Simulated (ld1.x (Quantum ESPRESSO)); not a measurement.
# Ca: variants of one PAW potential, part 2 of 2

Aim: generate and test one potential in full, then change one design choice at a time and see what happens to hardness, ghosts and transferability.

ld1.x (Quantum ESPRESSO) 7.5; first potential PBE, scalar-relativistic. The steps go on from the part before.

**6. Changed: waves 3p (bound): rcut 1.58, rcutus 1.68 bohr; 4p (bound, empty): rcut 1.58, rcutus 1.68 …**

In full, the change is: waves 3p (bound): rcut 1.58, rcutus 1.68 bohr; 4p (bound, empty): rcut 1.58, rcutus 1.68 bohr.

Ca.in reads:

```
 &input
   title='Ca', zed=20., rel=1, dft='PBE', iswitch=3,
   config='[Ar] 3d0.5 4s1.5 4p0 4f-2',
   nld=4, rlderiv=3.85, eminld=-5.0, emaxld=5.0, deld=0.02
 /
 &inputp
   pseudotype=3, lpaw=.true., tm=.true., lloc=-1, rcloc=1.90,
   nlcc=.true.,
   which_augfun='BESSEL', rmatch_augfun=2.05,
   file_pseudopw='Ca.UPF', file_wfcaegen='ae.wfc', file_wfcncgen='nc.wfc', file_beta='beta', file_chi='chi', file_wfcusgen='us.wfc'
 /
7
3S  1  0   2.00   0.00  2.20  2.35  0.0
4S  2  0   1.50   0.00  2.20  2.35  0.0
3P  2  1   6.00   0.00  1.58  1.68  0.0
4P  3  1   0.00   0.00  1.58  1.68  0.0
3D  3  2   0.50   0.00  2.75  3.55  0.0
3D  3  2   0.00   3.05  2.75  3.55  0.0
4F  4  3  -2.00   0.05  2.30  2.80  0.0
 &test
   configts(1)='3s2 3p6 3d0.5 4s1.5 4p0'
 /
```

The run is started by

```console
ld1.x < Ca.in > Ca.out
```

What the program wrote to Ca.out (without the banner and most projector matrices):

```text
     Program LD1 v.7.5

     !!!!!!!!!!!!!!!!!!! WARNING !!!!!!!!!!!!!!!!!!!!!!!
     Message from routine ld1_readin:
     US requires at least two energies per channel 4F
     !!!!!!!!!!!!!!!!!!!!!!!!!!!!!!!!!!!!!!!!!!!!!!!!!!!
     [... all-electron run as in step 2 ...]


     --------------------- Generating PAW atomic setup --------------------

      Generating local potential from pseudized AE potential:
      Matching radius rcloc =   1.9000

      Local pseudo, rcloc= 1.924 Estimated cut-off energy=     6.67 Ry

      Computing core charge for nlcc:

       r > 0.61 : true rho core
       r < 0.61 : rho core = a sin(br)/r    a=  14.85  b=   4.40

      Integrated core pseudo-charge :   2.67
      Wfc-us  3S rcutus= 2.350  Estimated cut-off energy=    10.24 Ry
      Wfc-us  4S rcutus= 2.350  Estimated cut-off energy=    21.18 Ry
      Wfc-us  3P rcutus= 1.698  Estimated cut-off energy=    28.21 Ry
      Wfc-us  4P rcutus= 1.698  Estimated cut-off energy=    43.89 Ry
      Wfc-us  3D rcutus= 3.594  Estimated cut-off energy=     8.83 Ry
      Wfc-us  3D rcutus= 3.594  Estimated cut-off energy=    15.12 Ry
      Wfc-us  4F rcutus= 2.799  Estimated cut-off energy=    17.70 Ry

     Required augmentation: BESSEL   radius:    2.050000
     Suggested rho cutoff for augmentation:  35.96 Ry

     Estimated PAW energy = -133.307165 Ryd

     The PAW screened D coefficients
    -0.32905     1.52975     0.00000     0.00000     0.00000     0.00000
     0.00000
     1.52975     0.97967     0.00000     0.00000     0.00000     0.00000
     0.00000
     0.00000     0.00000    -0.89349    -0.14980     0.00000     0.00000
     0.00000
     0.00000     0.00000    -0.14980    -0.03120     0.00000     0.00000
     0.00000
     0.00000     0.00000     0.00000     0.00000    -0.16319     0.10775
     0.00000
     0.00000     0.00000     0.00000     0.00000     0.10775     0.40200
     0.00000
     0.00000     0.00000     0.00000     0.00000     0.00000     0.00000
    -0.00289

     The PAW descreened D coefficients (US)
     1.06350     0.26470     0.00000     0.00000     0.00000     0.00000
     0.00000
     0.26470    -0.26179     0.00000     0.00000     0.00000     0.00000
     0.00000
     0.00000     0.00000    -0.54412    -0.11642     0.00000     0.00000
     0.00000
     0.00000     0.00000    -0.11642    -0.03110     0.00000     0.00000
     0.00000
     0.00000     0.00000     0.00000     0.00000     2.59289     0.69719
     0.00000
     0.00000     0.00000     0.00000     0.00000     0.69719     0.31736
     0.00000
     0.00000     0.00000     0.00000     0.00000     0.00000     0.00000
    -0.02717

     ------------------- End of pseudopotential generation -------------------

     [... all-electron run as in step 2 ...]


     Computing logarithmic derivative in   3.84986
     Computing logarithmic derivative in   3.84986
     Computing the partial wave expansion
     R is outside the sphere for l=    0 j= 0.00
     R is outside the sphere for l=    0 j= 0.00
     R is outside the sphere for l=    1 j= 0.00
     R is outside the sphere for l=    1 j= 0.00
     R is outside the sphere for l=    2 j= 0.00
     R is outside the sphere for l=    2 j= 0.00
     R is outside the sphere for l=    3 j= 0.00

     ---------------------- Testing the pseudopotential ----------------------

     Ca
     scalar relativistic calculation

     atomic number is 20.00   valence charge is 10.00
     dft = SLA  PW   PBX  PBC   lsd =0 sic =0 latt =0  beta=0.20 tr2=1.0E-14
     mesh =1169 r(mesh) =  99.90979 xmin = -7.00 dx = 0.01250

     n l     nl             e AE (Ry)        e PS (Ry)    De AE-PS (Ry)
     1 0     3S   1( 2.00)       -3.35137       -3.35136       -0.00001
     2 1     3P   1( 6.00)       -1.95556       -1.95556       -0.00001
     3 2     3D   1( 0.50)       -0.08124       -0.08124       -0.00000
     2 0     4S   1( 1.50)       -0.25267       -0.25267        0.00000
     3 1     4P   1( 0.00)       -0.09176       -0.09176        0.00000

     eps = 5.3E-15  iter = 11

     Etot =   -1360.574926 Ry,    -680.287463 Ha,  -18511.564910 eV
     Etotps =  -133.307170 Ry,     -66.653585 Ha,   -1813.736450 eV

     Ekin =      89.082573 Ry,      44.541287 Ha,    1212.030156 eV
     Encl =    -208.032909 Ry,    -104.016455 Ha,   -2830.431921 eV
     Ehrt =      57.714830 Ry,      28.857415 Ha,     785.250259 eV
     Ecxc =     -72.071664 Ry,     -36.035832 Ha,    -980.584943 eV
     (Ecc =      -5.668145 Ry,      -2.834073 Ha,     -77.119046 eV)

     ---------------------- End of pseudopotential test ----------------------
```

Wall time 2.3 s (1 thread, shared host). (Generation and the later configuration tests together.)

The test run was repeated on this file; only its results are given.

4 tests gave no usable energy difference (3s2 3p6 3d1 4s0 4p0; 3s2 3p6 3d1 4s1 4p0; 3s2 3p6 3d0 4s0 4p1; 3s2 3p5 3d0 4s2 4p0); the test run stopped with "negative rho".

Excitation and ionisation energies from 3s2 3p6 3d0.5 4s1.5 4p0, with the error of the potential.

| valence configuration | charge | ΔE all-electron (eV) | error AE − PS (meV) |
| --- | --- | --- | --- |
| 3s2 3p6 3d0 4s2 4p0 | 0 | -1.053 | +7.8 |
| 3s2 3p6 3d0 4s1 4p0 | +1 | 5.256 | +12 |
| 3s2 3p6 3d0 4s0 4p0 | +2 | 17.077 | +44 |

With this change the largest error in the tests that it solved is +44 meV (3s2 3p6 3d0 4s0 4p0) and the overlap operator is still not positive definite.

**7. All runs side by side**

The summary covers parts 1 to 2.

Cutoffs, loose and tight: the cutoffs (Ry, on a coarse ladder) from which the occupation-weighted sum of valence levels, in a spherical-Bessel basis at the reference potential, stays within 10 and 1 mRy of its value at 400 Ry; empty and scattering waves don't count. Test errors are all-electron less pseudo; runs with another core, reference, functional or relativity have tests of their own. The phase difference is the largest within 1 Ry of zero, over the channels with partial waves. A dash means not determined. The table holds 6 more runs of the series, not printed above.

| change | outcome | cutoff, loose | cutoff, tight | bound ghosts | largest test error (meV) | phase difference near zero (rad) | lowest overlap eigenvalue (Bessel basis) |
| --- | --- | --- | --- | --- | --- | --- | --- |
| first potential | generated, overlap not positive | – | – | not determined | +21 (4 tests unsolved) | 1.272 | -0.505 |
| waves 3p (bound): rcut 1.58, rcutus 1.68 bohr; 4p (bound, empty): rcut 1.58, rcutus 1.68 bohr | generated, overlap not positive | – | – | not determined | +44 (4 tests unsolved) | 1.272 | -0.505 |
| non-relativistic | generated, overlap not positive | – | – | not determined | +20 (4 tests unsolved) | 1.284 | -0.551 |
| type ultrasoft; waves now 3s (bound): rcut 2.20, rcutus 2.35 bohr; 4s (bound): rcut 2.20, rcutus 2.35 bohr; 3p (bound): rcut 2.25, rcutus 2.40 bohr; 4p (bound, empty): rcut 2.25, rcutus 2.40 bohr; 3d (bound): rcut 2.75, rcutus 3.55 bohr; 3d channel at 3.05 Ry: rcut 2.75, rcutus 3.55 bohr; 4f channel at 0.05 Ry: rcut 2.30, rcutus 2.80 bohr; 4f channel at 1.4 Ry: rcut 2.30, rcutus 2.80 bohr; local potential all-electron potential smoothed inside 2.35 bohr (lloc = -2); augmentation PSQ, inside the norm-conserving radii | generated | 15 Ry | 25 Ry | none | -16 (3 tests unsolved) | 1.722 | 0.086 |
| augmentation BESSEL, radius 1.55 bohr | generated, overlap not positive | – | – | not determined | +16 (4 tests unsolved) | 1.272 | -0.505 |
| waves 3s (bound): rcut 2.20, rcutus 2.48 bohr; 4s (bound): rcut 2.20, rcutus 2.48 bohr | generated, overlap not positive | – | – | not determined | +9.5 (6 tests unsolved) | 1.272 | -0.505 |
| all radii scaled by 1.14 (s 2.66, p 2.72, d 4.04, f 3.18 bohr); local potential all-electron potential smoothed inside 2.16 bohr (lloc = -1); augmentation BESSEL, radius 2.32 bohr | generated, overlap not positive | – | – | not determined | none usable | 1.879 | -0.430 |
| waves 4f channel at 1.13 Ry: rcut 2.30, rcutus 2.80 bohr | generated, overlap not positive | – | – | not determined | +21 (4 tests unsolved) | 1.272 | -0.382 |

What this shows: The first potential's overlap operator isn't positive, which rules it out; the variant "type ultrasoft; waves now 3s (bound): rcut 2.20, rcutus 2.35 bohr; 4s (bound) …" cures that.

The first potential by itself. The overlap operator is not positive definite in s, p, f, so a plane-wave run would break down once the basis is large enough. The worst unpolarised test, 3s2 3p6 3d0 4s0 4p0, is off by 21 meV on 17.1 eV; by total energies transferability rates as good where solved. The test run broke off, so later configurations gave nothing; the verdict rests on few tests.
